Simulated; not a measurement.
**Co2Te: one candidate structure**

Where does Co2Te go from the start given, fluorite type (Fm-3m, No. 225)?

Computed with an electronic-structure code (DFT PBE, scalar-relativistic, plane waves, PAW, unless a step's input says otherwise).

**1. Starting point**

The structure is cubic, space group Fm-3m (No. 225). The conventional cell has a = 5.919 Å, b = 5.919 Å, c = 5.919 Å, α = 90.00°, β = 90.00°, γ = 90.00°. Around Co (site symmetry -43m) lie 4 Te at 2.56 Å. Around Te (site symmetry m-3m) lie 8 Co at 2.56 Å.

Coordinates:

```
Co Te
1.0
     0.00000    2.95946    2.95946
     2.95946    0.00000    2.95946
     2.95946    2.95946    0.00000
Co Te
2 1
Direct
  0.25000 0.25000 0.25000
  0.75000 0.75000 0.75000
  0.00000 0.00000 0.00000
```

**2. Quick check of gap, pressure and forces**

The input, input.yaml:

```yaml
crystal:
  lattice:
    - [0.0, 2.9594561311, 2.9594561311]
    - [2.9594561311, 0.0, 2.9594561311]
    - [2.9594561311, 2.9594561311, 0.0]
  atoms:
    - { symbol: Co, position: [0.25, 0.25, 0.25], spin: 3.0 }
    - { symbol: Co, position: [0.75, 0.75, 0.75], spin: 3.0 }
    - { symbol: Te, position: [0.0, 0.0, 0.0] }
basis:
  ecutwfc: 420
kpoints:
  mp_grid: { grid: [6, 6, 6] }
hamiltonian:
  xc: pbe
scf:
  occupations: { method: gaussian, width: 0.1 }
  lower_state_search: "off"
output:
  forces: true
  stress: true
  eigenvalues: true
  populations: true
magnetization:
  spin_polarized: true
```

Started as:

```console
$ dft run input.yaml --threads 1 --pin off --max-ram 2560MiB --backend cpu --events-out ev --progress --plain --runs-dir out
```

The program printed, shortened:

```text
Warning: RAYON_NUM_THREADS=1 ignored (pool sized by the plan → 1); use --threads N
[...]
Pseudopotentials: kind: paw
Pseudopotential: Co, paw, valence charge 17, recommended cutoff 420 eV (normal), Co.paw
Pseudopotential: Te, paw, valence charge 16, recommended cutoff 420 eV (normal), Te.paw
Functional definition: PBE
[...]
Crystal: 3 atoms, lattice volume = 51.840 Å³
Basis set: ecut = 420 eV, 965 PW (Γ), exchange–correlation on 60×60×60 points (8 copies of the dense FFT grid, shifted against one another)
Bands: 34, of which v1, the nominal top of the filled ones, is band 25 counted from 1 (24 counted from 0)
Symmetry: 48 space group operations
Space group: Fm-3m (ITA 225), of the structure as read, at distance tolerance 3.7e-5 Å
Magnetic group: BNS 225.116 (UNI 1618), of the structure as read, at distance tolerance 3.7e-5 Å
k-points: 16 of 216
[...]
Starting moments: Σ|m| = 6 μB on 2 of 3 sites
[...]
SCF iter   1: F=—  HF=-17231.477886 eV  |F-HF|=—  |Δ(HF+E_count)|=         —  Δρ=1.85e-1 (↑6.03e-2 ↓1.85e-1)  dr2=8.18e0  dr2_m=6.90e0  M=2.836 μB ∫|m|=3.032 μB  β_m=0.30  ethr=3.10e-3  ⟨swp⟩=5.8  Hψ=4183  notcnv=0  defer=3
[...]
spin=Collinear: Kerker preconditioning applied to the charge; magnetization (m = ρ↑ − ρ↓) channel mixes plain (no charge-response kernel on spin).
[...]
spin-set hold released at iteration 2 (the charge has settled, or the pull on large starting moments outlasts its swing): the magnetisation degrees of freedom join the quasi-Newton model from the next iteration; the mixer history was flushed
[...]
SCF iter  19: F=-17231.345781 eV  HF=-17231.345781 eV  |F-HF|=1.09e-10  |Δ(HF+E_count)|=  8.73e-11  Δρ=4.64e-7 (↑4.64e-7 ↓2.23e-7)  dr2=1.40e-10  dr2_m=1.33e-11  M=0.334 μB ∫|m|=0.443 μB  ethr=3.01e-12  ⟨swp⟩=1.0  Hψ=2322  notcnv=0
[...]
SCF converged after 19 iterations
Magnetization: 0.3337 μB (25.1668 up, 24.8332 down)
Absolute magnetization: 0.4417 μB (∫|ρ↑−ρ↓|, with the PAW one-centre terms)
Spin contamination: 0.0114 ħ² per cell (⟨S²⟩ above its minimum at these occupations)
Per-site moments (μB) at R_I (Å): [(0.19181159820317248, 1.0572227287537617), (0.19181159820317245, 1.0572227287537614), (-0.00445883238040843, 1.0572227287537614)]
Free energy (F): -17231.345781 eV
[...]
E sigma→0 (E₀):  -17231.337909 eV
Entropy (-TS):   -0.015744 eV (-5.248 meV/atom)
Fermi energy:    14.024450 eV
[...]
--- Forces (eV/Å), atoms counted from 1 ---
  atom   1  Co     0.00000000    -0.00000000    -0.00000000
  atom   2  Co     0.00000000    -0.00000000     0.00000000
  atom   3  Te    -0.00000000     0.00000000     0.00000000
[...]
--- Stress (GPa, compression-positive) ---
      -10.856977      -0.000000       0.000000
        0.000000     -10.856977      -0.000000
       -0.000000       0.000000     -10.856977
  P = ⅓ Tr σ = -10.8570 GPa (-108.570 kbar)
--- Band table (eV; the first three rows and the last of 32) ---
[...]
--- Löwdin populations: 3 sites ---
  site symbol       q [e]    m [muB]
     0     Co     16.7479     0.1860
     1     Co     16.7479     0.1860
     2     Te     15.9083    -0.0083
  spilling = 0.011917 (of n_electrons = 50.000000)
```

Wall time 5.8 s (1 thread of Arm Neoverse V2, shared host); peak memory 0.34 GiB.

Site by site:

| atom | moment in the atom's sphere (μB) | Löwdin electrons |
| --- | --- | --- |
| Co1 | 0.19 | 16.75 |
| Co2 | 0.19 | 16.75 |
| Te3 | 0.00 | 15.91 |

The Löwdin counts miss 0.60 of the 50 electrons, which the atomic orbitals do not span, so they are no charges.

Read-out: pressure -10.9 GPa, largest force 0.00 eV/Å, gap on this mesh none (metal). Stress or forces are large, so a loose relaxation on a coarse mesh comes first.

**3. A loose first relaxation**

input.yaml, as its differences from that of step 2:

```diff
@@ -6,4 +6,4 @@
   atoms:
-    - { symbol: Co, position: [0.25, 0.25, 0.25], spin: 3.0 }
-    - { symbol: Co, position: [0.75, 0.75, 0.75], spin: 3.0 }
+    - { symbol: Co, position: [0.25, 0.25, 0.25], spin: 0.21 }
+    - { symbol: Co, position: [0.75, 0.75, 0.75], spin: 0.21 }
     - { symbol: Te, position: [0.0, 0.0, 0.0] }
@@ -25 +25,6 @@
   spin_polarized: true
+relax:
+  adjacent_minimum: "off"
+  f_tol: 0.04
+  max_steps: 70
+  cell: { stress_tol: 0.4 }
```

Started as:

```console
$ dft run input.yaml --threads 1 --pin off --max-ram 2560MiB --backend cpu --events-out ev --progress --plain --runs-dir out
```

The program printed:

```text
Warning: RAYON_NUM_THREADS=1 ignored (pool sized by the plan → 1); use --threads N
Engine: dft, aarch64-unknown-linux-gnu
[... 4 set-up lines as earlier in the session ...]
  parameter kappa = 0.804
  parameter beta = 0.06672455060314922
  exchange = pbe_x(kappa = kappa, mu = beta*pi^2/3)
  correlation = pbe_c(beta = beta)
Crystal: 3 atoms, lattice volume = 51.840 Å³
Basis set: ecut = 420 eV, 965 PW (Γ), exchange–correlation on 60×60×60 points (8 copies of the dense FFT grid, shifted against one another)
Bands: 31, of which v1, the nominal top of the filled ones, is band 25 counted from 1 (24 counted from 0)
[... 2 set-up lines as earlier in the session ...]
Magnetic group: BNS 225.116 (UNI 1618), of the structure as read, at distance tolerance 3.7e-5 Å
k-points: 16 of 216
Non-local potential: Co, projectors of the file, l = 0: 3, l = 1: 2, l = 2: 3, l = 3: 1
Non-local potential: Te, projectors of the file, l = 0: 2, l = 1: 2, l = 2: 2, l = 3: 2
PAW form: soft (Blöchl's): semilocal exchange-correlation on the pseudo side does not see the compensation charge
PAW one-centre angular grid: Co, 590 points (default); XC on 64 Gauss nodes
PAW one-centre angular grid: Te, 590 points (default); XC on 64 Gauss nodes
Initial density: superposition of atomic densities (chi_scale 0.1, normalization cell)
Starting moments: Σ|m| = 0.42 μB on 2 of 3 sites
Initial wavefunctions: pseudopotential atomic-orbital guess
Functional: x = pbe(κ = 0.804, μ = 0.2195149727645171), c = pbe(β = 0.06672455060314922)
SCF iter   1: F=—  HF=-17233.431198 eV  |F-HF|=—  |Δ(HF+E_count)|=         —  Δρ=9.34e-2 (↑8.71e-2 ↓9.34e-2)  dr2=1.51e1  dr2_m=6.74e-3  M=0.292 μB ∫|m|=0.302 μB  β_m=0.30  ethr=3.10e-3  ⟨swp⟩=5.2  Hψ=3602  notcnv=0
preconditioner: auto → Kerker (q_TF=auto, 2.712 Å⁻¹)  [metal: Δε(μ)=0.017 eV  Ē_g=7.287 eV  σ=0.100 eV  W_gap=0.09  n_scr=14 (ndim 8)  ℏωp=25.3 eV  f_vac=0.015  D(μ)=3.46/eV (n_scr^D=26)]
spin=Collinear: Kerker preconditioning applied to the charge; magnetization (m = ρ↑ − ρ↓) channel mixes plain (no charge-response kernel on spin).
SCF iter   2: F=—  HF=-17231.736233 eV  |F-HF|=—  |Δ(HF+E_count)|=    1.69e0  Δρ=3.18e-2 (↑3.18e-2 ↓2.70e-2)  dr2=7.39e-1  dr2_m=1.17e-2  M=0.218 μB ∫|m|=0.275 μB  β_m=0.30  ethr=3.10e-3  ⟨swp⟩=3.0  Hψ=2342  notcnv=0  defer=37
SCF iter   3: F=—  HF=-17231.525236 eV  |F-HF|=—  |Δ(HF+E_count)|=   2.11e-1  Δρ=1.58e-2 (↑1.45e-2 ↓1.58e-2)  dr2=5.53e-1  dr2_m=6.05e-3  M=0.219 μB ∫|m|=0.270 μB  β_m=0.30  ethr=1.48e-3  ⟨swp⟩=2.2  Hψ=1662  notcnv=0  defer=31
SCF iter   4: F=—  HF=-17231.339197 eV  |F-HF|=—  |Δ(HF+E_count)|=   1.86e-1  Δρ=7.05e-3 (↑7.05e-3 ↓4.40e-3)  dr2=4.99e-2  dr2_m=1.79e-3  M=0.233 μB ∫|m|=0.288 μB  β_m=1.00  ethr=1.11e-3  ⟨swp⟩=3.0  Hψ=1614  notcnv=0  defer=31
SCF iter   5: F=—  HF=-17231.345876 eV  |F-HF|=—  |Δ(HF+E_count)|=   6.68e-3  Δρ=5.90e-3 (↑4.92e-3 ↓5.90e-3)  dr2=4.82e-2  dr2_m=2.08e-4  M=0.239 μB ∫|m|=0.304 μB  β_m=1.00  ethr=9.98e-5  ⟨swp⟩=1.1  Hψ=1250  notcnv=0  defer=30
SCF iter   6: F=—  HF=-17231.334571 eV  |F-HF|=—  |Δ(HF+E_count)|=   1.13e-2  Δρ=4.35e-3 (↑4.35e-3 ↓4.05e-3)  dr2=1.92e-2  dr2_m=2.02e-5  M=0.241 μB ∫|m|=0.309 μB  β_m=1.00  ethr=9.63e-5  ⟨swp⟩=2.0  Hψ=1922  notcnv=0  defer=31
SCF iter   7: F=—  HF=-17231.338479 eV  |F-HF|=—  |Δ(HF+E_count)|=   3.91e-3  Δρ=4.10e-3 (↑4.10e-3 ↓3.48e-3)  dr2=1.70e-2  dr2_m=6.06e-5  M=0.247 μB ∫|m|=0.315 μB  β_m=1.00  ethr=3.84e-5  ⟨swp⟩=1.1  Hψ=964  notcnv=0  defer=31
SCF iter   8: F=—  HF=-17231.343860 eV  |F-HF|=—  |Δ(HF+E_count)|=   5.38e-3  Δρ=2.75e-3 (↑2.75e-3 ↓2.03e-3)  dr2=7.65e-3  dr2_m=7.78e-5  M=0.254 μB ∫|m|=0.323 μB  β_m=1.00  ethr=3.39e-5  ⟨swp⟩=2.7  Hψ=1801  notcnv=0  defer=31
SCF iter   9: F=—  HF=-17231.344651 eV  |F-HF|=—  |Δ(HF+E_count)|=   7.91e-4  Δρ=1.40e-3 (↑1.40e-3 ↓6.62e-4)  dr2=1.48e-3  dr2_m=8.51e-5  M=0.260 μB ∫|m|=0.332 μB  β_m=1.00  ethr=1.53e-5  ⟨swp⟩=1.0  Hψ=961  notcnv=0  defer=31
SCF iter  10: F=—  HF=-17231.344716 eV  |F-HF|=—  |Δ(HF+E_count)|=   6.44e-5  Δρ=7.42e-4 (↑2.14e-4 ↓7.42e-4)  dr2=1.11e-4  dr2_m=8.59e-5  M=0.267 μB ∫|m|=0.341 μB  β_m=1.00  ethr=2.96e-6  ⟨swp⟩=2.0  Hψ=1585  notcnv=0  defer=31
SCF iter  11: F=—  HF=-17231.344885 eV  |F-HF|=—  |Δ(HF+E_count)|=   1.69e-4  Δρ=5.10e-4 (↑2.70e-4 ↓5.10e-4)  dr2=2.21e-5  dr2_m=6.77e-5  M=0.273 μB ∫|m|=0.349 μB  β_m=1.00  ethr=2.23e-7  ⟨swp⟩=2.0  Hψ=1759  notcnv=0  defer=31
SCF iter  12: F=—  HF=-17231.345006 eV  |F-HF|=—  |Δ(HF+E_count)|=   1.21e-4  Δρ=4.30e-4 (↑2.89e-4 ↓4.30e-4)  dr2=6.54e-6  dr2_m=6.10e-5  M=0.279 μB ∫|m|=0.357 μB  β_m=1.00  ethr=4.42e-8  ⟨swp⟩=2.0  Hψ=1643  notcnv=0  defer=30
SCF iter  13: F=—  HF=-17231.345110 eV  |F-HF|=—  |Δ(HF+E_count)|=   1.04e-4  Δρ=3.73e-4 (↑3.10e-4 ↓3.73e-4)  dr2=1.39e-6  dr2_m=5.48e-5  M=0.284 μB ∫|m|=0.364 μB  β_m=1.00  ethr=1.31e-8  ⟨swp⟩=2.0  Hψ=1301  notcnv=0  defer=30
SCF iter  14: F=—  HF=-17231.345208 eV  |F-HF|=—  |Δ(HF+E_count)|=   9.83e-5  Δρ=3.95e-4 (↑3.95e-4 ↓2.42e-4)  dr2=9.62e-6  dr2_m=4.80e-5  M=0.289 μB ∫|m|=0.371 μB  β_m=1.00  ethr=2.77e-9  ⟨swp⟩=2.5  Hψ=1819  notcnv=0  defer=30
SCF iter  15: F=—  HF=-17231.345291 eV  |F-HF|=—  |Δ(HF+E_count)|=   8.25e-5  Δρ=3.23e-4 (↑2.78e-4 ↓3.23e-4)  dr2=6.27e-7  dr2_m=4.30e-5  M=0.293 μB ∫|m|=0.378 μB  β_m=0.30  ethr=2.77e-9  ⟨swp⟩=2.3  Hψ=1799  notcnv=0  defer=30
Mixer restart at iter 15: flushing history
spin-set hold released at iteration 15 (site moments' squared step at or under half its running peak, from the soft ceiling on): the magnetisation degrees of freedom join the quasi-Newton model from the next iteration; the mixer history was flushed
SCF iter  16: F=—  HF=-17231.345390 eV  |F-HF|=—  |Δ(HF+E_count)|=   9.96e-5  Δρ=4.55e-4 (↑4.30e-4 ↓4.55e-4)  dr2=2.81e-7  dr2_m=9.31e-5  M=0.297 μB ∫|m|=0.383 μB  β_m=0.65  ethr=1.25e-9  ⟨swp⟩=2.4  Hψ=1790  notcnv=0  defer=30
SCF iter  17: F=—  HF=-17231.345534 eV  |F-HF|=—  |Δ(HF+E_count)|=   1.44e-4  Δρ=6.33e-4 (↑6.15e-4 ↓6.33e-4)  dr2=3.18e-7  dr2_m=1.85e-4  M=0.304 μB ∫|m|=0.394 μB  β_m=0.18  ethr=5.62e-10  ⟨swp⟩=3.2  Hψ=2154  notcnv=0  defer=30
SCF iter  18: F=—  HF=-17231.345569 eV  |F-HF|=—  |Δ(HF+E_count)|=   3.48e-5  Δρ=2.78e-4 (↑2.78e-4 ↓1.32e-4)  dr2=7.26e-6  dr2_m=1.97e-5  M=0.309 μB ∫|m|=0.403 μB  β_m=0.14  ethr=5.62e-10  ⟨swp⟩=3.1  Hψ=2535  notcnv=0  defer=30
SCF iter  19: F=—  HF=-17231.345694 eV  |F-HF|=—  |Δ(HF+E_count)|=   1.25e-4  Δρ=1.44e-4 (↑1.44e-4 ↓6.48e-5)  dr2=2.16e-6  dr2_m=5.13e-6  M=0.319 μB ∫|m|=0.419 μB  β_m=0.35  ethr=5.62e-10  ⟨swp⟩=3.3  Hψ=2134  notcnv=0  defer=30
SCF iter  20: F=—  HF=-17231.345775 eV  |F-HF|=—  |Δ(HF+E_count)|=   8.11e-5  Δρ=1.36e-4 (↑8.46e-5 ↓1.36e-4)  dr2=8.00e-7  dr2_m=5.68e-6  M=0.338 μB ∫|m|=0.449 μB  β_m=0.68  ethr=5.62e-10  ⟨swp⟩=4.0  Hψ=2684  notcnv=0  defer=30
SCF iter  21: F=—  HF=-17231.345781 eV  |F-HF|=—  |Δ(HF+E_count)|=   5.83e-6  Δρ=2.29e-5 (↑2.29e-5 ↓1.41e-5)  dr2=4.29e-8  dr2_m=1.56e-7  M=0.333 μB ∫|m|=0.442 μB  β_m=0.79  ethr=2.00e-10  ⟨swp⟩=6.9  Hψ=4979  notcnv=0
iter 22 did not close the SCF: its close was put off for a magnetic moment that had not settled (scf_convergence_deferred on its scf_iter line)
SCF iter  22: F=-17231.345781 eV  HF=-17231.345781 eV  |F-HF|=8.01e-9  |Δ(HF+E_count)|=   5.29e-8  Δρ=4.39e-6 (↑3.64e-6 ↓4.39e-6)  dr2=4.00e-9  dr2_m=5.78e-9  M=0.334 μB ∫|m|=0.443 μB  β_m=0.89  ethr=8.57e-11  ⟨swp⟩=4.8  Hψ=3341  notcnv=0
iter 23 did not close the SCF: its close was put off for a magnetic moment that had not settled (scf_convergence_deferred on its scf_iter line)
SCF iter  23: F=-17231.345781 eV  HF=-17231.345781 eV  |F-HF|=3.47e-9  |Δ(HF+E_count)|=   1.10e-8  Δρ=4.39e-6 (↑3.47e-6 ↓4.39e-6)  dr2=2.32e-10  dr2_m=7.19e-9  M=0.334 μB ∫|m|=0.443 μB  β_m=0.95  ethr=8.01e-12  ⟨swp⟩=1.8  Hψ=2725  notcnv=0
SCF iter  24: F=-17231.345781 eV  HF=-17231.345781 eV  |F-HF|=2.07e-10  |Δ(HF+E_count)|=   9.39e-9  Δρ=9.46e-7 (↑1.93e-7 ↓9.46e-7)  dr2=3.46e-10  dr2_m=9.86e-11  M=0.334 μB ∫|m|=0.443 μB  ethr=1.00e-12  ⟨swp⟩=1.0  Hψ=2951  notcnv=0
SCF 1 converged in 24 iterations: F = -17231.345781 eV  dr2 = 3.46e-10
relax step   1: F+E_penalty+E_count = -17231.34578103 eV  Δ(F+E_penalty+E_count) = +0.000e0 eV  max|allowed force component| = 1.542e-17 eV/Å  Δτ_max = 0.0000 Å  P = -10.857 GPa  Ω = 51.840 Å³  (24 SCF iters, dr2 threshold 1.00e-7 eV, accepted)
[... 22 lines left out ...]
relax step   2: F+E_penalty+E_count = -17231.52586488 eV  Δ(F+E_penalty+E_count) = -1.801e-1 eV  max|allowed force component| = 7.710e-17 eV/Å  Δτ_max = 0.0000 Å  P = +1.556 GPa  Ω = 46.537 Å³  energy of the carried Pulay correction = +2.775e-3 eV  (12 SCF iters, dr2 threshold 3.00e-7 eV, accepted)
[... 18 lines left out ...]
relax step   3: F+E_penalty+E_count = -17231.52779373 eV  Δ(F+E_penalty+E_count) = -1.929e-3 eV  max|allowed force component| = 8.327e-17 eV/Å  Δτ_max = 0.0000 Å  P = -0.333 GPa  Ω = 47.142 Å³  energy of the carried Pulay correction = +2.444e-3 eV  (11 SCF iters, dr2 threshold 3.00e-7 eV, accepted)
[... 15 lines left out ...]
relax step   4: F+E_penalty+E_count = -17231.52555339 eV  Δ(F+E_penalty+E_count) = +2.240e-3 eV  max|allowed force component| = 1.234e-16 eV/Å  Δτ_max = 0.0000 Å  P = -0.332 GPa  Ω = 47.142 Å³  stress off target by 3.32e-1 GPa  SCF on the basis re-selected at this cell (its energy is not comparable with the rows above)  (8 SCF iters)
basis re-selected at this cell: Δ(F+E_penalty+E_count) = +2.240e-3 eV, ΔP = +0.001 GPa vs the last step (what re-selecting the basis moved, of the pressure what is left beyond the Pulay correction that the steps carried, after the strain that the cell walked since its last selection, with what the two solves' SCF thresholds leave and, on support functions, any second-order correction that the steps lacked; it is no measure of the basis error at this ecutwfc). This SCF's stress stands 3.32e-1 GPa from its target on what of the cell is left free (relax.cell.stress_tol is 4.00e-1 GPa) and its largest allowed force component is 1.23e-16 eV/Å (relax.f_tol is 4.00e-2 eV/Å): within both
SCF converged after 8 iterations
Magnetization: 0.1733 μB (25.0867 up, 24.9133 down)
Absolute magnetization: 0.2182 μB (∫|ρ↑−ρ↓|, with the PAW one-centre terms)
Spin contamination: 0.0020 ħ² per cell (⟨S²⟩ above its minimum at these occupations)
Per-site moments (μB) at R_I (Å): [(0.09714986233020143, 1.0242664294263253), (0.09714986233020145, 1.0242664294263253), (-0.00118290620985812, 1.0242664294263253)]
Free energy (F): -17231.525553 eV
Harris-Foulkes:  -17231.525553 eV  (|F-HF|=7.28e-11)
Internal energy: -17231.512615 eV  (E = F + TS)
E sigma→0 (E₀):  -17231.519084 eV
Entropy (-TS):   -0.012938 eV (-4.313 meV/atom)
Fermi energy:    15.886052 eV
--- Per-component energies (eV) ---
  E_band       = -742.153922
  E_kinetic    = 1093.680622
  E_local      = -7655.137681  (includes V_loc(G=0)·N_el)
  E_nonlocal   = 616.099838
  E_hartree    = 3548.961631
  E_xc         = -441.417925
  E_vxc        = -513.710165  (∫ρ·V_xc dr)
  E_paw        = -7706.463864  (= ΣΔE_a)
  E_vpaw       = -1381.008438  (= ΣTr[D̂ρ^β])
  E_aug_tail   = -0.000074  (compensation charges beyond the density's cutoff)
  E_ewald      = -6687.235162
  E_smearing   = -0.012938  (= −TS)
  E_closure    = 0.000000  (closes the sum)
  Σ components = -17231.525553   (vs F -17231.525553, Δ=0.00e0)
--- Forces (eV/Å), atoms counted from 1 ---
  atom   1  Co     0.00000000     0.00000000     0.00000000
  atom   2  Co    -0.00000000    -0.00000000    -0.00000000
  atom   3  Te    -0.00000000    -0.00000000    -0.00000000
  max |Σ_I F_I| component: 3.70e-17 eV/Å
--- Stress (GPa, compression-positive) ---
       -0.332028       0.000000      -0.000000
        0.000000      -0.332028       0.000000
       -0.000000       0.000000      -0.332028
  P = ⅓ Tr σ = -0.3320 GPa (-3.320 kbar)
--- Band table (eV; the first three rows and the last of 32) ---
  k-point 0 ↑: bands = ["-78.7659", "-78.7574", "-42.1203", "-42.1203", "-42.1203", "-42.0874", "-42.0874", "-42.0874", "-22.1385", "-22.1385", "-22.1385", "-22.1102", "-22.1102", "1.5508", "11.0098", "11.0098", "11.0098", "13.1610", "13.1610", "15.1092", "15.1092", "15.1092", "15.6480", "15.6480", "17.8583", "18.4713", "18.4713", "18.4713", "19.4538", "19.4538", "19.4538"]
[... 3 lines left out ...]
--- Relaxed structure (3 steps of the walk, 3 accepted, 1 SCFs on fresh bases) ---
  F+E_penalty+E_count = -17231.52555339 eV   max|allowed force component| = 1.234e-16 eV/Å   (the final SCF, on the basis selected at the relaxed cell)
  cell:  # Å, volume = 47.1417 Å³
    - [-1.3247967285528534e-33, 2.867202418187567, 2.867202418187567]
    - [2.867202418187567, -3.5667604230269136e-34, 2.867202418187567]
    - [2.867202418187567, 2.867202418187567, -6.878752244409046e-34]
  atoms:
    - { symbol: Co, position: [0.25, 0.25, 0.25] }
    - { symbol: Co, position: [0.75, 0.75, 0.75] }
    - { symbol: Te, position: [-1.5672748901361786e-33, 1.990050455223374e-33, 5.899877073450927e-34] }
--- Löwdin populations: 3 sites ---
  site symbol       q [e]    m [muB]
     0     Co     16.7845     0.0939
     1     Co     16.7845     0.0939
     2     Te     15.8122    -0.0002
  spilling = 0.012374 (of n_electrons = 50.000000)
```

It took 17 s on 1 thread of Arm Neoverse V2, shared host; peak memory 0.34 GiB.

Relaxation path:

| step | energy from step 1 (eV/cell) | largest force component (eV/Å) | pressure (GPa) | volume (Å³) |
| --- | --- | --- | --- | --- |
| 1 | 0.0000 | 0.0000 | -10.86 | 51.84 |
| 2 | -0.1801 | 0.0000 | 1.56 | 46.54 |
| 3 | -0.1820 | 0.0000 | -0.33 | 47.14 |
| 4 | -0.1798 | 0.0000 | -0.33 | 47.14 |

Step 1 is the start. Step 4 repeats the geometry before it on a plane-wave basis chosen anew for that cell, so its energy need not be comparable with the rows above.

Lengths and angles in the start's conventional setting:

|  | before | after | change |
| --- | --- | --- | --- |
| a (Å) | 5.919 | 5.734 | -3.1 % |
| b (Å) | 5.919 | 5.734 | -3.1 % |
| c (Å) | 5.919 | 5.734 | -3.1 % |
| volume (Å³/atom) | 17.28 | 15.71 | -9.1 % |
| shortest distance (Å) | 2.563 | 2.483 | -3.1 % |
| space group (0.01 Å) | Fm-3m | Fm-3m | same |

Forces and stress were held to the start's 48 operations: a distortion of lower symmetry was not tested.

By site:

| atom | moment in the atom's sphere (μB) | Löwdin electrons |
| --- | --- | --- |
| Co1 | 0.10 | 16.78 |
| Co2 | 0.10 | 16.78 |
| Te3 | 0.00 | 15.81 |

The Löwdin counts miss 0.62 of the 50 electrons, which the atomic orbitals do not span, so they are no charges.

(Continued in part 2 of 2.)
